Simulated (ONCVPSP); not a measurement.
# An ONCV potential for gadolinium, from input to tests

Do these settings give a usable potential? It is generated, then checked for transferability, scattering, ghosts and hardness.

Program: ONCVPSP 4.0.1.1 (patched build). Reference atom: PBE, scalar-relativistic, spherical and spin-unpolarised. All values are calculated.

### 1 The atom and the settings

Typed settings, in words:

- element: gadolinium (Gd, Z = 64)
- type: optimised norm-conserving Vanderbilt (ONCV)
- frozen core: [Kr] 4d10
- valence charge: 18
- reference configuration: 4f7 5s2 5p6 5d1 6s1 (charge +1)
- partial waves: 5s+6s: rc 1.85 bohr, ncon 3, nbas 8, qcut 4.9 1/bohr, 2 projectors; 5p: rc 2.35 bohr, ncon 4, nbas 7, qcut 6.9 1/bohr, 2 projectors, debl 2.8 Ha; 5d: rc 2.75 bohr, ncon 4, nbas 9, qcut 4.9 1/bohr, 2 projectors, debl 2.6 Ha; 4f: rc 1.10 bohr, ncon 3, nbas 6, qcut 17.7 1/bohr, 2 projectors, debl 1 Ha
- local potential: polynomial inside 0.90 bohr (lpopt 3, dvloc0 0 Ha)
- core correction: Teter function, fcfact 5.25, rcfact 1.15

An earlier all-electron run gives the scale for the radii.

All-electron outer shells of the reference configuration (PBE, scalar-relativistic, ld1.x):

```csv
shell,level (eV),outermost node (bohr),outermost maximum (bohr)
4d,-154.06,0.27,0.56
5s,-56.08,0.65,1.20
5p,-33.60,0.70,1.35
4f,-15.03,–,0.56
6s,-9.28,1.60,3.21
5d,-8.40,0.79,1.92
6p,-5.73,1.90,4.07
```

### 2 Generating the potential

Input file Gd.dat:

```
# ATOM AND REFERENCE CONFIGURATION
# atsym  z   nc   nv     iexc    psfile
  Gd 64.00    9    5        4      upf
#
#   n    l    f
    1    0    2.00
    2    0    2.00
    2    1    6.00
    3    0    2.00
    3    1    6.00
    3    2   10.00
    4    0    2.00
    4    1    6.00
    4    2   10.00
    4    3    7.00
    5    0    2.00
    5    1    6.00
    5    2    1.00
    6    0    1.00
#
# PSEUDOPOTENTIAL AND OPTIMIZATION
# lmax
    3
#
#   l,   rc,      ep,       ncon, nbas, qcut
    0    1.85    0.00    3    8    4.90
    1    2.35    0.00    4    7    6.90
    2    2.75    0.00    4    9    4.90
    3    1.10    0.00    3    6   17.70
#
# LOCAL POTENTIAL
# lloc, lpopt,  rc(5),   dvloc0
    4    3    0.90    0.00
#
# VANDERBILT-KLEINMAN-BYLANDER PROJECTORs
# l, nproj, debl
    0    2    1.60
    1    2    2.80
    2    2    2.60
    3    2    1.00
#
# MODEL CORE CHARGE
# icmod, fcfact, rcfact
    3    5.25    1.15
#
# LOG DERIVATIVE ANALYSIS
# epsh1, epsh2, depsh
   -4.00    5.00    0.02
#
# OUTPUT GRID
# rlmax, drl
    6.00    0.01
#
# TEST CONFIGURATIONS
# ncnf
    4
# nvcnf
#   n    l    f
    5
    4    3    7.00
    5    0    2.00
    5    1    6.00
    5    2    1.00
    6    0    2.00
#
    5
    4    3    7.00
    5    0    2.00
    5    1    6.00
    5    2    1.00
    6    0    0.00
#
    5
    4    3    7.00
    5    0    2.00
    5    1    6.00
    5    2    0.00
    6    0    0.00
#
    5
    4    3    6.00
    5    0    2.00
    5    1    6.00
    5    2    0.00
    6    0    0.00
#
```

Started as:

```
oncvpsp.x < Gd.dat > Gd.out
```

What the program wrote to Gd.out (without the consistency checks and plot data):

```text
ONCVPSP  (Optimized Norm-Conservinng Vanderbilt PSeudopotential)
scalar-relativistic version 4.0.1.1, modified

#   n    l    f        energy (Ha)
    1    0    2.00    -1.8415576E+03
    2    0    2.00    -3.0425928E+02
    2    1    6.00    -2.7076474E+02
    3    0    2.00    -6.7633347E+01
    3    1    6.00    -5.7258843E+01
    3    2   10.00    -4.3571345E+01
    4    0    2.00    -1.3809539E+01
    4    1    6.00    -1.0390203E+01
    4    2   10.00    -5.6614586E+00
    4    3    7.00    -5.5235424E-01
    5    0    2.00    -2.0609064E+00
    5    1    6.00    -1.2346353E+00
    5    2    1.00    -3.0882791E-01
    6    0    1.00    -3.4088189E-01

Reference configufation results
  iterations    28
  all-electron total energy (Ha)   -1.12708755D+04

Begin loop to  construct optimized pseudo wave functions
and semi-local pseudopoentials for all angular momenta

Calculating optimized projector #   1

 for l=   0

    Fraction of norm inside rc  0.878741
    Optimizing pswf for qcut=   4.90 a_B^-1,  ecut=  12.02 Ha
    Residual kinetic energy error=  2.45D-04 Ha

    Energy error per electron        Cutoff
         Ha          eV             Ha
         0.01000     0.27211        7.53
         0.00100     0.02721       10.40
         0.00010     0.00272       26.39
         0.00001     0.00027       79.27

Calculating optimized projector #   2

 for l=   0

    Fraction of norm inside rc  0.052391
    Optimizing pswf for qcut=   4.90 a_B^-1,  ecut=  12.02 Ha
    Residual kinetic energy error=  1.44D-04 Ha

    Energy error per electron        Cutoff
         Ha          eV             Ha
         0.01000     0.27211        5.41
         0.00100     0.02721        9.69
         0.00010     0.00272       12.71
         0.00001     0.00027       39.41

   Wellstate for l =  1  n =  7
     eigenvalue =   1.5654
     asymptotic potential =   2.0654
     half-point radius =  3.6727

Calculating optimized projector #   1

 for l=   1

    Fraction of norm inside rc  0.915456
    Optimizing pswf for qcut=   6.90 a_B^-1,  ecut=  23.82 Ha
    Residual kinetic energy error=  4.09D-08 Ha

    Energy error per electron        Cutoff
         Ha          eV             Ha
         0.01000     0.27211        5.21
         0.00100     0.02721        8.00
         0.00010     0.00272       14.50
         0.00001     0.00027       17.57

Calculating optimized projector #   2

 for l=   1

    Fraction of norm inside rc  0.197822
    Optimizing pswf for qcut=   6.90 a_B^-1,  ecut=  23.82 Ha
    Residual kinetic energy error=  9.74D-08 Ha

    Energy error per electron        Cutoff
         Ha          eV             Ha
         0.01000     0.27211        5.90
         0.00100     0.02721       14.70
         0.00010     0.00272       18.35
         0.00001     0.00027       20.71

   Wellstate for l =  2  n =  8
     eigenvalue =   2.2912
     asymptotic potential =   2.7912
     half-point radius =  4.9741

Calculating optimized projector #   1

 for l=   2

    Fraction of norm inside rc  0.640681
    Optimizing pswf for qcut=   4.90 a_B^-1,  ecut=  12.02 Ha
    Residual kinetic energy error=  1.99D-06 Ha

    Energy error per electron        Cutoff
         Ha          eV             Ha
         0.01000     0.27211        5.95
         0.00100     0.02721        8.07
         0.00010     0.00272        9.68
         0.00001     0.00027       11.17

Calculating optimized projector #   2

 for l=   2

    Fraction of norm inside rc  0.176216
    Optimizing pswf for qcut=   4.90 a_B^-1,  ecut=  12.02 Ha
    Residual kinetic energy error=  5.88D-05 Ha

    Energy error per electron        Cutoff
         Ha          eV             Ha
         0.01000     0.27211        7.90
         0.00100     0.02721       10.13
         0.00010     0.00272       11.67
         0.00001     0.00027       17.09

   Wellstate for l =  3  n =  5
     eigenvalue =   0.4476
     asymptotic potential =   0.9476
     half-point radius =  4.3741

Calculating optimized projector #   1

 for l=   3

    Fraction of norm inside rc  0.765304
    Optimizing pswf for qcut=  17.68 a_B^-1,  ecut= 156.34 Ha
    Residual kinetic energy error=  8.92D-07 Ha

    Energy error per electron        Cutoff
         Ha          eV             Ha
         0.01000     0.27211       96.01
         0.00100     0.02721      110.06
         0.00010     0.00272      121.05
         0.00001     0.00027      129.85

Calculating optimized projector #   2

 for l=   3

    Fraction of norm inside rc  0.035986
    Optimizing pswf for qcut=  17.68 a_B^-1,  ecut= 156.34 Ha
    Residual kinetic energy error=  2.25D-08 Ha

    Energy error per electron        Cutoff
         Ha          eV             Ha
         0.01000     0.27211       78.02
         0.00100     0.02721       97.77
         0.00010     0.00272      113.99
         0.00001     0.00027      126.48

Construct Vanderbilt / Kleinmman-Bylander projectors

B matrix Hermiticity error, ll=   0
   1   2    1.6466E-04

  Orthonormal projector coefficients  1.5450E+01  1.5385E+00

B matrix Hermiticity error, ll=   1
   1   2   -2.8773E-04

  Orthonormal projector coefficients  1.1610E+01  1.0203E+00

B matrix Hermiticity error, ll=   2
   1   2    1.0962E-04

  Orthonormal projector coefficients  8.6992E+00  9.0024E-01

B matrix Hermiticity error, ll=   3
   1   2    1.4989E-04

  Orthonormal projector coefficients -2.3811E+01 -7.2961E+00

Model core correction analysis
  based on d2Exc/dn_idn_j

d2excae - all-electron derivatives

   -2.032114D-02   -1.249101D-02   -9.326555D-03   -3.592893D-03
   -1.476749D-03
   -1.249077D-02   -2.633274D-02   -2.304955D-02   -9.757116D-03
   -2.123659D-03
   -9.326358D-03   -2.304952D-02   -2.334480D-02   -1.390669D-02
   -3.711740D-03
   -3.592736D-03   -9.756735D-03   -1.390634D-02   -2.095888D-02
   -1.909361D-02
   -1.476284D-03   -2.122418D-03   -3.708540D-03   -1.909305D-02
   -3.458148D-02

d2excps - pseudofunction derivatives with no core correction

   -4.880122D-02   -2.179498D-02   -1.380046D-02   -3.947397D-03
   -2.501632D-03
   -2.179541D-02   -2.579002D-02   -2.315833D-02   -9.992521D-03
   -2.153749D-03
   -1.380049D-02   -2.315832D-02   -2.360285D-02   -1.411969D-02
   -3.800830D-03
   -3.947251D-03   -9.992131D-03   -1.411932D-02   -2.122113D-02
   -1.913905D-02
   -2.501250D-03   -2.152526D-03   -3.797630D-03   -1.913852D-02
   -3.459368D-02

rms 2nd derivative error    6.410362E-03

rmatch, rhocmatch    0.9151   11.8837

Teter function model core charge with specified parameters

d2excps - pseudofunction derivatives with core correction

   -3.505378D-02   -1.767689D-02   -1.211492D-02   -3.814389D-03
   -2.006509D-03
   -1.767679D-02   -2.419593D-02   -2.223963D-02   -9.935899D-03
   -1.966027D-03
   -1.211478D-02   -2.223956D-02   -2.313100D-02   -1.411764D-02
   -3.684713D-03
   -3.814228D-03   -9.935501D-03   -1.411726D-02   -2.124704D-02
   -1.912417D-02
   -2.006062D-03   -1.964777D-03   -3.681511D-03   -1.912364D-02
   -3.457279D-02

rms 2nd derivative error    3.424975E-03

Pseudoatom total energy -110.589827

Diagnostic tests using Vanderbilt-Kleinman-Bylander pseudopotentials
  1 or more projectors used as specified by nproj input data

   l    rcore       rmatch      e in        delta e   norm test  slope test

   0   1.8535834   1.9098622  -2.0609064   0.0000819   1.0002082   1.0002520
   0   1.8535834   1.9098622  -0.3408819   0.0000026   1.0000301   1.0000353

   1   2.3546771   2.4261702  -1.2346353  -0.0000006   1.0000729   1.0000748
   1   2.3546771   2.4261702   1.5653647   0.0000226   1.0002070   1.0002070

   2   2.7509257   2.8344498  -0.3088279  -0.0000001   1.0000216   1.0000253
   2   2.7509257   2.8344498   2.2911721   0.0000182   1.0001328   1.0001328

   3   1.1015084   1.1349526  -0.5523542   0.0000014   1.0003071   1.0002596
   3   1.1015084   1.1349526   0.4476458  -0.0000166   1.0005165   1.0005165

 Testing for bound ghosts
   n   l    E NL Schr. Eq   E Basis Diag.   E Cutoff

       0                       -4.166021     76.73  WARNING - GHOST(-)
   1   0       -2.060824       -2.060892     76.73
   2   0       -0.340879       -0.285210     76.73

   2   1       -1.234636       -1.234621     40.40

   3   2       -0.308828       -0.308303     58.55

   4   3       -0.552353       -0.547593    178.01

 Testing for highly-localized positive-energy ghosts
       l    <radius>/rc     E Basis Diag.   E Cutoff

       1        0.240510        2.722061     40.40  WARNING - GHOST(+)

       2        0.926093        8.919057     58.55  WARNING - GHOST(+)

Test configuration 0

   n   l     f        eae           eps        diff
   1   0  2.0000-1841.55764028
   2   0  2.0000 -304.25927841
   2   1  6.0000 -270.76474124
   3   0  2.0000  -67.63334664
   3   1  6.0000  -57.25884306
   3   2 10.0000  -43.57134549
   4   0  2.0000  -13.80953925
   4   1  6.0000  -10.39020297
   4   2 10.0000   -5.66145858
   4   3  7.0000   -0.55235424   -0.55235284    1.40D-06
   5   0  2.0000   -2.06090639   -2.06082448    8.19D-05
   5   1  6.0000   -1.23463532   -1.23463588   -5.62D-07
   5   2  1.0000   -0.30882791   -0.30882801   -1.07D-07
   6   0  1.0000   -0.34088189   -0.34087932    2.57D-06

    Total energies and differences
      AE_ref= -1.12708755D+04  AE_tst= -1.12708755D+04  dif=  0.00D+00
      PS_ref= -1.10589827D+02  PS_tst= -1.10589827D+02  dif= -1.04D-12
      PSP excitation error=  1.04D-12

Test configuration 1

   n   l     f        eae           eps        diff
   1   0  2.0000-1841.32329295
   2   0  2.0000 -304.02607810
   2   1  6.0000 -270.53147182
   3   0  2.0000  -67.40048395
   3   1  6.0000  -57.02597185
   3   2 10.0000  -43.33848399
   4   0  2.0000  -13.57659179
   4   1  6.0000  -10.15724169
   4   2 10.0000   -5.42852876
   4   3  7.0000   -0.31960196   -0.31861959    9.82D-04
   5   0  2.0000   -1.82793988   -1.82763142    3.08D-04
   5   1  6.0000   -1.00195343   -1.00199339   -4.00D-05
   5   2  1.0000   -0.09308578   -0.09316509   -7.93D-05
   6   0  2.0000   -0.15162985   -0.15160861    2.12D-05

    Total energies and differences
      AE_ref= -1.12708755D+04  AE_tst= -1.12711197D+04  dif= -2.44D-01
      PS_ref= -1.10589827D+02  PS_tst= -1.10834095D+02  dif= -2.44D-01
      PSP excitation error=  5.18D-05

Test configuration 2

   n   l     f        eae           eps        diff
   1   0  2.0000-1841.83372001
   2   0  2.0000 -304.53364645
   2   1  6.0000 -271.03922720
   3   0  2.0000  -67.90680933
   3   1  6.0000  -57.53232382
   3   2 10.0000  -43.84486862
   4   0  2.0000  -14.08317225
   4   1  6.0000  -10.66389317
   4   2 10.0000   -5.93516214
   4   3  7.0000   -0.82556784   -0.82693038   -1.36D-03
   5   0  2.0000   -2.33421192   -2.33437533   -1.63D-04
   5   1  6.0000   -1.50610298   -1.50602833    7.47D-05
   5   2  1.0000   -0.55777293   -0.55762455    1.48D-04

    Total energies and differences
      AE_ref= -1.12708755D+04  AE_tst= -1.12704308D+04  dif=  4.45D-01
      PS_ref= -1.10589827D+02  PS_tst= -1.10145033D+02  dif=  4.45D-01
      PSP excitation error= -1.31D-04

Test configuration 3

   n   l     f        eae           eps        diff
   1   0  2.0000-1842.24999228
   2   0  2.0000 -304.95189397
   2   1  6.0000 -271.45758291
   3   0  2.0000  -68.32049806
   3   1  6.0000  -57.94606881
   3   2 10.0000  -44.25934706
   4   0  2.0000  -14.49676832
   4   1  6.0000  -11.07786951
   4   2 10.0000   -6.34982770
   4   3  7.0000   -1.23828992   -1.23555500    2.73D-03
   5   0  2.0000   -2.74448018   -2.74289344    1.59D-03
   5   1  6.0000   -1.90523253   -1.90489047    3.42D-04

    Total energies and differences
      AE_ref= -1.12708755D+04  AE_tst= -1.12697019D+04  dif=  1.17D+00
      PS_ref= -1.10589827D+02  PS_tst= -1.09416080D+02  dif=  1.17D+00
      PSP excitation error= -1.63D-04

Test configuration 4

   n   l     f        eae           eps        diff
   1   0  2.0000-1843.01544212
   2   0  2.0000 -305.74425100
   2   1  6.0000 -272.24605563
   3   0  2.0000  -69.14831549
   3   1  6.0000  -58.77308078
   3   2 10.0000  -45.08337796
   4   0  2.0000  -15.29533006
   4   1  6.0000  -11.86815869
   4   2 10.0000   -7.12674384
   4   3  6.0000   -1.96943904   -1.96345604    5.98D-03
   5   0  2.0000   -3.34921468   -3.35845147   -9.24D-03
   5   1  6.0000   -2.46824292   -2.46893488   -6.92D-04

    Total energies and differences
      AE_ref= -1.12708755D+04  AE_tst= -1.12681038D+04  dif=  2.77D+00
      PS_ref= -1.10589827D+02  PS_tst= -1.07823828D+02  dif=  2.77D+00
      PSP excitation error=  5.64D-03
```

It took 7.7 s on 1 thread of Neoverse-N1, shared host.

Partial waves on a coarse radial grid (AE all-electron, PS pseudo):

| r (bohr) | 4f AE | 4f PS | 5d AE | 5d PS |
| --- | --- | --- | --- | --- |
| 0.138 | 0.1754 | 0.0246 | 0.1831 | 0.0015 |
| 0.275 | 0.6511 | 0.2762 | -0.0377 | 0.0114 |
| 0.413 | 0.9815 | 0.8057 | -0.2574 | 0.0366 |
| 0.550 | 1.0840 | 1.1950 | -0.2608 | 0.0803 |
| 0.688 | 1.0463 | 1.1936 | -0.1288 | 0.1430 |
| 0.825 | 0.9489 | 1.0018 | 0.0453 | 0.2206 |
| 0.963 | 0.8344 | 0.8389 | 0.2144 | 0.3080 |
| 1.100 | 0.7238 | 0.7235 | 0.3563 | 0.3962 |
| 1.238 | 0.6226 | 0.6224 | 0.4682 | 0.4792 |
| 1.375 | 0.5341 | 0.5339 | 0.5498 | 0.5495 |
| 1.513 | 0.4567 | 0.4566 | 0.6060 | 0.6043 |
| 1.650 | 0.3909 | 0.3907 | 0.6407 | 0.6414 |
| 1.788 | 0.3342 | 0.3341 | 0.6589 | 0.6620 |
| 1.925 | 0.2863 | 0.2862 | 0.6639 | 0.6681 |
| 2.062 | 0.2455 | 0.2455 | 0.6593 | 0.6630 |
| 2.200 | 0.2107 | 0.2106 | 0.6475 | 0.6497 |
| 2.338 | 0.1811 | 0.1810 | 0.6304 | 0.6313 |
| 2.475 | 0.1561 | 0.1560 | 0.6097 | 0.6100 |
| 2.613 | 0.1346 | 0.1345 | 0.5865 | 0.5865 |
| 2.750 | 0.1164 | 0.1163 | 0.5618 | 0.5618 |
| 2.888 | 0.1007 | 0.1007 | 0.5361 | 0.5360 |
| 3.025 | 0.0873 | 0.0873 | 0.5101 | 0.5101 |
| 3.162 | 0.0758 | 0.0758 | 0.4840 | 0.4840 |
| 3.300 | 0.0659 | 0.0659 | 0.4580 | 0.4580 |
| 3.438 | 0.0573 | 0.0573 | 0.4325 | 0.4325 |
| 3.575 | 0.0499 | 0.0499 | 0.4077 | 0.4077 |

Densities times 4π (e/bohr³); a dash where the program caps the true core:

| r (bohr) | pseudo valence | true core | model core |
| --- | --- | --- | --- |
| 0.138 | 2.016 | – | 59.08 |
| 0.413 | 29.66 | – | 38.05 |
| 0.688 | 25.58 | 60.85 | 15.16 |
| 0.963 | 10.36 | 8.23 | 3.345 |
| 1.238 | 6.008 | 0.9635 | 0.3021 |
| 1.513 | 3.399 | 0.1138 | 0.001853 |
| 1.788 | 1.734 | 0.01393 | 0.001245 |
| 2.062 | 0.8383 | 0.001775 | 1.601e-05 |
| 2.338 | 0.4128 | 0.000229 | 5.696e-05 |
| 2.613 | 0.2203 | 3.044e-05 | 2.398e-07 |
| 2.888 | 0.1293 | 4.136e-06 | 5.761e-06 |
| 3.162 | 0.08264 | 5.72e-07 | 0 |
| 3.438 | 0.0557 | 1e-07 | 0 |

### 3 The configuration tests of the same run

Excitation and ionisation energies from 4f7 5s2 5p6 5d1 6s1, with the error of the potential.

```tsv
valence configuration	charge	ΔE all-electron (eV)	error AE − PS (meV)
4f7 5s2 5p6 5d1 6s2	0	-6.645	+1.4
4f7 5s2 5p6 5d1 6s0	+2	12.100	-3.6
4f7 5s2 5p6 5d0 6s0	+3	31.935	-4.4
4f6 5s2 5p6 5d0 6s0	+4	75.420	+153
```

### 4 Scattering by logarithmic derivatives

Taken from the files of the generation run. The phase is arctan(r·R′/R) of the radial function R, unwrapped, with energies in Ha. A pole is an energy at which the radial function vanishes at the test radius. The pseudo phase is shifted by a multiple of π to meet the all-electron one at the reference energy. Levels narrower than the energy grid can be missing from the poles. The last column is the largest difference on the grid between −0.5 and +0.5 Ha.

```tsv
channel	radius (bohr)	reference (Ha)	poles AE	poles PS	window around the reference with phases within 0.05 rad (Ha)	largest difference near zero (rad)
s	1.88	-0.34	-1.39	-1.39	the whole range	0.000
p	2.38	-1.23	-0.95, 3.52	-0.95, 2.70, 3.61	below 2.7	0.002
d	2.78	-0.31	0.12, 3.22	0.12, 3.22	the whole range	0.000
f	1.11	-0.55	0.77	0.77	the whole range	0.000
```

Phases (rad) along the scan:

| E (Ha) | p AE | p PS | d AE | d PS |
| --- | --- | --- | --- | --- |
| -3.98 | 1.366 | 1.366 | 1.417 | 1.417 |
| -3.50 | 1.342 | 1.342 | 1.404 | 1.404 |
| -3.02 | 1.306 | 1.306 | 1.387 | 1.387 |
| -2.54 | 1.245 | 1.245 | 1.363 | 1.363 |
| -2.06 | 1.102 | 1.101 | 1.327 | 1.327 |
| -1.58 | 0.210 | 0.209 | 1.267 | 1.267 |
| -1.10 | -1.466 | -1.466 | 1.127 | 1.127 |
| -0.62 | -1.714 | -1.714 | 0.375 | 0.375 |
| -0.14 | -1.886 | -1.887 | -1.374 | -1.374 |
| 0.34 | -2.208 | -2.210 | -1.680 | -1.680 |
| 0.82 | -3.275 | -3.279 | -1.971 | -1.971 |
| 1.30 | -4.203 | -4.203 | -3.393 | -3.391 |
| 1.78 | -4.464 | -4.465 | -4.389 | -4.389 |
| 2.26 | -4.576 | -4.578 | -4.575 | -4.575 |
| 2.74 | -4.641 | -7.644 | -4.657 | -4.657 |
| 3.22 | -4.688 | -7.822 | -4.713 | -4.713 |
| 3.70 | -4.726 | -7.861 | -4.764 | -4.763 |
| 4.18 | -4.764 | -7.898 | -4.828 | -4.827 |
| 4.66 | -4.809 | -7.938 | -4.957 | -4.951 |

### 5 Convergence and ghost test

Read off the output, the cutoffs (Ha) at which the residual kinetic energy of the hardest occupied pseudo-wave falls to 1 and 0.1 mHa per electron: 110 Ha and 121 Ha.

The program's own ghost test: GHOST(-) flagged for s at -113.4 eV; GHOST(+) flagged for p at 74.1 eV, d at 242.7 eV.

Cutoff (Ha) at which the first wave of each channel reaches a given error (Ha per electron):

| error | s | p | d | f |
| --- | --- | --- | --- | --- |
| 1.0e-02 | 7.5 | 5.2 | 5.9 | 96.0 |
| 3.2e-03 | 9.0 | 6.1 | 7.0 | 103.5 |
| 1.0e-03 | 10.4 | 8.0 | 8.1 | 110.1 |
| 3.2e-04 | 11.9 | 12.6 | 8.9 | 116.1 |
| 1.0e-04 | 26.4 | 14.5 | 9.7 | 121.0 |
| 3.2e-05 | 56.8 | 16.1 | 10.4 | 125.5 |
| 1.0e-05 | 79.3 | 17.6 | 11.2 | 129.8 |

### 6 Results

```
                                                quantity                              value
  cutoffs for 1 and 0.1 mHa per electron, occupied waves                  110 Ha and 121 Ha
                                            bound ghosts                    s at -113.36 eV
                                          GHOST(+) flags            p at 74 eV, d at 243 eV
                            largest test error (AE − PS)  +153 meV, for 4f6 5s2 5p6 5d0 6s0
largest phase difference near zero energy, channels read                          0.002 rad
 rms error of d²Exc/dn², without and with the model core                  6.41 and 3.42 mHa
```

**Reading.** A bound ghost (s) makes it unfit for use: electrons can fall into a state that the atom doesn't have. By total energies transferability is fair for so large an energy: the largest error is 153 meV on 75.4 eV, for 4f6 5s2 5p6 5d0 6s0. That test lies far up in energy; among those under 40 eV, nearer to bonding, the largest error is 4.4 meV. The potential is very hard: the looser tolerance needs 110 Ha. At the looser tolerance the 4f wave is the slowest; 5s needs 10 Ha. Near zero energy the phases of the channels with partial waves agree within 0.002 rad. The program also flags highly localised states, GHOST(+) (p, d). All of this concerns the isolated atom, not yet a solid.
